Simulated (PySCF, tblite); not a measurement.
# C3H10N2SeSi: geometry, infrared bands and NMR shifts

What infrared bands and NMR shifts should C3H10N2SeSi (`N[Si@H]([SeH])NC1CC1`) show?

The runs use tblite 0.8.0 and PySCF 2.14.0, with density-fitted response routines of our own; the level of theory stands in each step. All values are computed, except where a source is named. Atoms are numbered from 0 throughout.

**1. The starting structure**

17 atoms, charge 0, multiplicity 1; geometry from: force field or distance geometry start.

Bonds of the start (Å): N0–Si1 1.78, Si1–Se2 2.31, Si1–N3 1.79, N3–C4 1.42, C4–C5 1.49, C5–C6 1.51, C6–C4 1.51, N0–H7 1.02, N0–H8 1.03, Si1–H9 1.48, Se2–H10 1.55, N3–H11 1.03, C4–H12 1.12, C5–H13 1.10, C5–H14 1.13, C6–H15 1.08, C6–H16 1.11.

**2. Relaxing the molecule with GFN2-xTB**

What the job is given:

```
{"job": {"kind": "relax", "xc": "GFN2-xTB", "basis": "xTB"}, "charge": 0, "multiplicity": 1}
N      1.901400    -2.184800    -0.093400
Si     1.528300    -0.449900    -0.193200
Se     3.377800     0.846700     0.285300
N      0.120400     0.057900     0.780000
C     -0.863400     0.584300    -0.102800
C     -2.184800     1.108400     0.347300
C     -2.113700    -0.206600    -0.393600
H      2.788300    -2.433000     0.352700
H      1.123100    -2.799800     0.184500
H      1.197800    -0.178500    -1.606000
H      3.029700     2.285300    -0.179400
H      0.343700     0.628400     1.605000
H     -0.412800     1.077400    -0.996900
H     -2.509400     1.021300     1.391600
H     -2.539800     2.023000    -0.204900
H     -2.409400    -0.290600    -1.425700
H     -2.384100    -1.077300     0.239600
```

Launch:

```console
$ OMP_NUM_THREADS=1 python probes_run.py task.json out
```

This one command runs all jobs of the session in turn.

The program printed:

```text
step      E/eV     max force
  0    -606.20476    1.589
  1    -606.38316    1.117
  2    -606.49668    0.648
  3    -606.52133    0.548
  4    -606.55382    0.546
  5    -606.58051    0.600
  6    -606.62912    0.560
  7    -606.66255    0.662
  8    -606.69193    0.521
  9    -606.71325    0.416
 10    -606.73142    0.391
 11    -606.74860    0.302
 12    -606.76299    0.296
 13    -606.77739    0.345
 14    -606.79640    0.449
 15    -606.81746    0.419
 16    -606.83544    0.298
 17    -606.84981    0.336
 18    -606.86293    0.368
 19    -606.87179    0.511
 20    -606.88658    0.314
 21    -606.89688    0.239
 22    -606.90533    0.192
 23    -606.90877    0.207
 24    -606.91566    0.197
 25    -606.91931    0.144
 26    -606.92236    0.122
 27    -606.92451    0.117
 28    -606.92726    0.147
 29    -606.93023    0.146
 30    -606.93259    0.107
 31    -606.93396    0.114
 32    -606.93488    0.090
 33    -606.93576    0.086
 34    -606.93662    0.075
 35    -606.93740    0.065
 36    -606.93808    0.068
 37    -606.93874    0.073
 38    -606.93944    0.070
 39    -606.94018    0.067
 40    -606.94094    0.078
 41    -606.94170    0.078
 42    -606.94236    0.072
 43    -606.94284    0.043
 44    -606.94318    0.052
 45    -606.94351    0.050
 46    -606.94384    0.049
 47    -606.94408    0.034
 48    -606.94422    0.026
 49    -606.94430    0.029
 50    -606.94440    0.025
 51    -606.94454    0.034
 52    -606.94473    0.034
 53    -606.94490    0.028
 54    -606.94504    0.024
 55    -606.94517    0.029
 56    -606.94534    0.041
 57    -606.94562    0.056
 58    -606.94603    0.063
 59    -606.94655    0.057
 60    -606.94716    0.062
 61    -606.94794    0.082
 62    -606.94900    0.097
 63    -606.95037    0.105
 64    -606.95184    0.105
 65    -606.95327    0.087
 66    -606.95499    0.116
 67    -606.95780    0.195
 68    -606.95778    0.299
 69    -606.96394    0.214
 70    -606.96670    0.163
 71    -606.96949    0.223
 72    -606.97221    0.162
 73    -606.97397    0.120
 74    -606.97895    0.170
 75    -606.98099    0.100
 76    -606.98266    0.102
 77    -606.98783    0.136
 78    -606.99045    0.116
 79    -606.99437    0.126
 80    -606.99800    0.164
 81    -607.00015    0.151
 82    -607.00211    0.144
 83    -607.00398    0.152
 84    -607.00615    0.127
 85    -607.00740    0.072
 86    -607.00878    0.087
 87    -607.00965    0.087
 88    -607.01041    0.073
 89    -607.01104    0.056
 90    -607.01165    0.054
 91    -607.01217    0.053
 92    -607.01254    0.034
 93    -607.01279    0.030
 94    -607.01289    0.030
 95    -607.01301    0.031
 96    -607.01316    0.029
 97    -607.01334    0.029
 98    -607.01354    0.034
 99    -607.01376    0.035
100    -607.01398    0.043
101    -607.01416    0.034
102    -607.01429    0.023
103    -607.01438    0.019
104    -607.01446    0.018
105    -607.01456    0.025
106    -607.01468    0.022
107    -607.01481    0.025
108    -607.01496    0.026
109    -607.01512    0.024
110    -607.01527    0.026
111    -607.01542    0.024
112    -607.01555    0.024
113    -607.01566    0.023
114    -607.01574    0.023
115    -607.01580    0.024
116    -607.01588    0.024
117    -607.01598    0.023
118    -607.01606    0.024
119    -607.01612    0.018
120    -607.01618    0.021
121    -607.01625    0.018
122    -607.01631    0.020
123    -607.01636    0.011
124    -607.01638    0.009
```

The steps of the relaxation: (not every step is listed)

| step | energy from step 0 (eV) | largest force (eV/Å) |
| --- | --- | --- |
| 0 | 0.0000 | 1.5891 |
| 1 | -0.1784 | 1.1175 |
| 2 | -0.2919 | 0.6482 |
| 3 | -0.3166 | 0.5485 |
| 4 | -0.3491 | 0.5462 |
| 5 | -0.3758 | 0.6003 |
| 6 | -0.4244 | 0.5598 |
| 7 | -0.4578 | 0.6619 |
| 8 | -0.4872 | 0.5213 |
| 19 | -0.6670 | 0.5110 |
| 30 | -0.7278 | 0.1073 |
| 41 | -0.7369 | 0.0777 |
| 52 | -0.7400 | 0.0335 |
| 63 | -0.7456 | 0.1053 |
| 74 | -0.7742 | 0.1705 |
| 85 | -0.8026 | 0.0721 |
| 96 | -0.8084 | 0.0292 |
| 107 | -0.8101 | 0.0250 |
| 118 | -0.8113 | 0.0241 |
| 119 | -0.8114 | 0.0177 |
| 120 | -0.8114 | 0.0212 |
| 121 | -0.8115 | 0.0177 |
| 122 | -0.8116 | 0.0203 |
| 123 | -0.8116 | 0.0114 |
| 124 | -0.8116 | 0.0094 |

Close pairs (by a distance rule), those that changed most:

| bond | before (Å) | after (Å) | change (Å) |
| --- | --- | --- | --- |
| Se2–H10 | 1.551 | 1.429 | -0.123 |
| Si1–N3 | 1.785 | 1.712 | -0.074 |
| N0–Si1 | 1.777 | 1.719 | -0.058 |
| C5–H14 | 1.126 | 1.079 | -0.047 |
| C4–H12 | 1.116 | 1.082 | -0.034 |
| C6–H16 | 1.110 | 1.079 | -0.031 |
| N0–H8 | 1.030 | 1.007 | -0.024 |
| N3–H11 | 1.028 | 1.010 | -0.018 |

The end geometry stands in the next job.

**3. Vibrational analysis with GFN2-xTB**

What the job is given:

```
{"job": {"kind": "ir", "xc": "GFN2-xTB", "basis": "xTB"}, "charge": 0, "multiplicity": 1}
N      1.630710    -1.941889    -0.165923
Si     1.670391    -0.233212    -0.349617
Se     3.406634     0.385293     1.015629
N      0.282506     0.599230     0.207563
C     -0.984507     0.479941    -0.428018
C     -2.185392     1.155481     0.149483
C     -2.083294    -0.345996     0.177719
H      2.493372    -2.458636    -0.103380
H      0.924113    -2.481532    -0.637860
H      1.935326     0.269216    -1.698724
H      3.166061     1.789679     0.913456
H      0.194527     0.777162     1.197760
H     -0.877681     0.456534    -1.504674
H     -2.068763     1.685269     1.082882
H     -2.896212     1.612352    -0.521415
H     -2.724951    -0.918699    -0.473581
H     -1.889835    -0.818163     1.128791
```

The program printed:

```text
mode    cm-1     km/mol
  1      34.5      0.45
  2      47.3      1.04
  3      80.2      1.33
  4     104.8     19.42
  5     148.3      1.99
  6     188.8      2.30
  7     210.0      6.30
  8     252.9     28.82
  9     337.0     11.16
 10     376.0     26.47
 11     415.6     31.50
 12     469.1    100.76
 13     489.6    185.67
 14     578.1      8.37
 15     640.0    229.88
 16     703.0     76.40
 17     775.6     35.88
 18     797.0    189.77
 19     815.3     35.37
 20     847.3      1.01
 21     892.7     97.50
 22     961.2     38.77
 23     977.3     89.33
 24    1023.0     12.65
 25    1057.1      2.10
 26    1075.9     10.18
 27    1095.5      1.82
 28    1152.3      0.56
 29    1193.9    153.98
 30    1249.4      3.98
 31    1276.6      5.17
 32    1413.9    154.03
 33    1434.0      0.38
 34    1486.8     58.63
 35    1499.5     80.68
 36    2128.6    386.21
 37    2228.0    248.66
 38    3050.0     29.10
 39    3088.6     12.11
 40    3090.1     29.82
 41    3093.5      3.79
 42    3112.7     66.71
 43    3433.6      8.98
 44    3467.1      7.43
 45    3508.4      2.96
```

The strongest bands and the atoms that carry them (share of the mass-weighted mode):

| cm⁻¹ | km/mol | atoms |
| --- | --- | --- |
| 469 | 100.8 | H7 29 %, H8 25 %, N0 14 %, H11 12 % |
| 490 | 185.7 | H11 38 %, N3 21 %, H7 13 %, H8 10 % |
| 640 | 229.9 | H9 88 % |
| 797 | 189.8 | H8 32 %, H7 29 %, N0 11 % |
| 1194 | 154.0 | N3 36 %, H12 19 %, C4 17 % |
| 1414 | 154.0 | C4 26 %, H11 14 %, N3 13 %, H12 13 % |
| 2129 | 386.2 | H10 99 % |
| 2228 | 248.7 | H9 97 % |

**4. Nuclear shieldings: PBE0/pcSseg-1**

Same as in step 3 but for these lines:

```diff
@@ -1,2 +1,2 @@
-{"job": {"kind": "ir", "xc": "GFN2-xTB", "basis": "xTB"}, "charge": 0, "multiplicity": 1}
+{"job": {"kind": "nmr", "xc": "PBE0", "basis": "pcSseg-1"}, "charge": 0, "multiplicity": 1}
 N      1.630710    -1.941889    -0.165923
```

Level: GIAO PBE0/pcSseg-1 NMR shielding, non-relativistic, gas phase.

The program printed:

```text
coarse grid: 64248 points
cycle   1  E = -2919.8824133382  dE = -7.365e-02  |g| = 8.371e-01  |ddm| = 3.819e+00
cycle   2  E = -2919.8583186891  dE =  2.409e-02  |g| = 7.385e-01  |ddm| = 1.051e+00
cycle   3  E = -2919.9535210412  dE = -9.520e-02  |g| = 1.812e-01  |ddm| = 7.480e-01
cycle   4  E = -2919.9602856407  dE = -6.765e-03  |g| = 3.250e-02  |ddm| = 1.778e-01
cycle   5  E = -2919.9604599626  dE = -1.743e-04  |g| = 1.076e-02  |ddm| = 3.397e-02
cycle   6  E = -2919.9604874891  dE = -2.753e-05  |g| = 1.455e-03  |ddm| = 1.010e-02
cycle   7  E = -2919.9604877857  dE = -2.966e-07  |g| = 6.824e-04  |ddm| = 1.650e-03
final grid: 134328 points
cycle   8  E = -2919.9605113858  dE =  5.205e-08  |g| = 9.722e-04  |ddm| = 1.990e-03
cycle   9  E = -2919.9605111262  dE =  2.596e-07  |g| = 1.482e-03  |ddm| = 2.017e-03
cycle  10  E = -2919.9605115765  dE = -4.503e-07  |g| = 6.137e-05  |ddm| = 1.252e-03
cycle  11  E = -2919.9605115773  dE = -7.849e-10  |g| = 7.481e-06  |ddm| = 6.930e-05
converged SCF energy = -2919.9605115773

GIAO shielding tensors (ppm)
atom      isotropic    diamagn.    paramagn.     s11        s22        s33       span
  0 N      236.368     318.192     -81.825    212.626    232.904    263.574     50.948
  1 Si     368.557     879.500    -510.943    332.347    377.000    396.324     63.978
  2 Se    2202.745    3002.864    -800.119   1980.058   2065.295   2562.882    582.824
  3 N      196.172     325.329    -129.157    156.766    207.119    224.631     67.865
  4 C      158.082     241.992     -83.910    118.440    145.186    210.619     92.180
  5 C      178.457     255.763     -77.306    145.912    174.469    214.989     69.077
  6 C      176.526     253.171     -76.645    140.818    173.445    215.316     74.498
  7 H       30.684      29.266       1.418     22.590     28.298     41.165     18.575
  8 H       30.644      32.553      -1.908     22.969     27.317     41.647     18.678
  9 H       25.749      29.474      -3.726     22.485     23.708     31.053      8.568
 10 H       31.779      31.498       0.280     21.430     26.591     47.316     25.886
 11 H       31.353      35.625      -4.273     22.017     34.341     37.700     15.683
 12 H       29.551      31.197      -1.646     22.688     29.154     36.811     14.123
 13 H       31.517      31.855      -0.339     26.022     29.524     39.004     12.982
 14 H       31.058      30.477       0.581     25.067     26.669     41.439     16.372
 15 H       31.288      31.170       0.118     25.882     26.698     41.283     15.401
 16 H       31.578      32.165      -0.586     27.070     29.252     38.413     11.344
```

Run time: 62 s. Hardware: 1 thread of Arm Neoverse N1, shared host; peak memory 0.84 GiB.

The references, computed at this level on geometries of the same kind, shield at (ppm): ¹H TMS 31.72, ¹³C TMS 186.9, ²⁹Si TMS 349.2, ¹⁵N NH3 267.7, ⁷⁷Se Me2Se 1758. Their shielding less the atom's gives the shift. The references are single molecules in the gas phase, so shifts against H2O, NH3, PH3, H3PO4 or CFCl3 are not on the usual liquid scales and can be off by tens of ppm. Atoms listed in one row are averaged.

| atoms | environment | σ (ppm) | δ (ppm) |
| --- | --- | --- | --- |
| C4 | three-membered-ring carbon | 158.1 | 28.8 |
| C6 | three-membered-ring carbon | 176.5 | 10.4 |
| C5 | three-membered-ring carbon | 178.5 | 8.5 |
| H9 | hydrogen on a silicon bonded to 2 N, Se | 25.75 | 5.97 |
| H12 | hydrogen on a three-membered-ring carbon | 29.55 | 2.17 |
| H7, H8 | hydrogen on a nitrogen bonded to Si | 30.66 | 1.05 |
| H14 | hydrogen on a three-membered-ring carbon | 31.06 | 0.66 |
| H15 | hydrogen on a three-membered-ring carbon | 31.29 | 0.43 |
| H11 | hydrogen on a nitrogen bonded to C, Si | 31.35 | 0.36 |
| H13 | hydrogen on a three-membered-ring carbon | 31.52 | 0.20 |
| H16 | hydrogen on a three-membered-ring carbon | 31.58 | 0.14 |
| H10 | hydrogen on a selenium bonded to Si | 31.78 | -0.06 |
| N3 | nitrogen bonded to C, Si, H | 196.2 | 71.6 |
| N0 | nitrogen bonded to Si, 2 H | 236.4 | 31.4 |
| Si1 | silicon bonded to 2 N, Se, H | 368.6 | -19.4 |
| Se2 | selenium bonded to Si, H | 2203 | -444 |

Charges from the same density, by scheme (e):

| atoms | Mulliken | IAO | Hirshfeld | ESP fit |
| --- | --- | --- | --- | --- |
| N0 | -0.63 | -0.86 | -0.32 | -0.90 |
| Si1 | 0.95 | 1.03 | 0.37 | 0.49 |
| Se2 | -0.48 | -0.27 | -0.12 | -0.32 |
| N3 | -0.60 | -0.67 | -0.24 | -0.79 |
| C4 | -0.08 | -0.02 | 0.00 | 0.36 |
| C5 | -0.20 | -0.30 | -0.09 | -0.63 |
| C6 | -0.21 | -0.33 | -0.10 | -0.07 |

Mayer bond orders: N0–Si1 1.05, Si1–Se2 0.91, Si1–N3 1.02, N3–C4 0.99, C4–C5 0.97, C5–C6 0.96, C6–C4 0.94.

Ring of atoms C4, C5, C6: NICS(0) -40.8, NICS(1) -8.2, NICS(1)zz -20.4 ppm (means of both faces).

The two faces differ (NICS(1)zz -23.4 and -17.4 ppm).

In rings of three or four atoms NICS is ruled by the nearby σ bonds, so it says little on aromaticity.

**5. Results**

| quantity | value |
| --- | --- |
| strongest single infrared mode (GFN2-xTB) | 2129 cm⁻¹, 386 km/mol |
| zero-point energy (GFN2-xTB) | 80.5 kcal/mol |
| ¹³C shifts against TMS (PBE0/pcSseg-1) | 28.8, 10.4, 8.5 ppm |
| ¹H shifts against TMS (PBE0/pcSseg-1, means over atoms taken as alike) | 5.97, 2.17, 1.05, 0.66, 0.43, 0.36, 0.20, 0.14, -0.06 ppm |
| ¹⁵N shifts against NH3 (PBE0/pcSseg-1) | 71.6, 31.4 ppm |
| ²⁹Si shifts against TMS (PBE0/pcSseg-1) | -19.4 ppm |
| ⁷⁷Se shifts against Me2Se (PBE0/pcSseg-1) | -444 ppm |

In words: Relaxing lowered the energy by 0.812 eV in 124 steps; the close pair that moved most is Se2–H10, from 1.551 to 1.429 Å. No mode is imaginary among the 45: a minimum at this level. The strongest single mode, at 2129 cm⁻¹, moves mainly H10. Unscaled tight-binding wavenumbers are off by several per cent, some by more. Its intensities can rank the bands wrongly. At PBE0/pcSseg-1: The widest tensor belongs to Se2: span 583 ppm, with a paramagnetic part of -800 ppm. Spin-orbit coupling is left out, which matters for shieldings and couplings at and beside the heavy atoms.
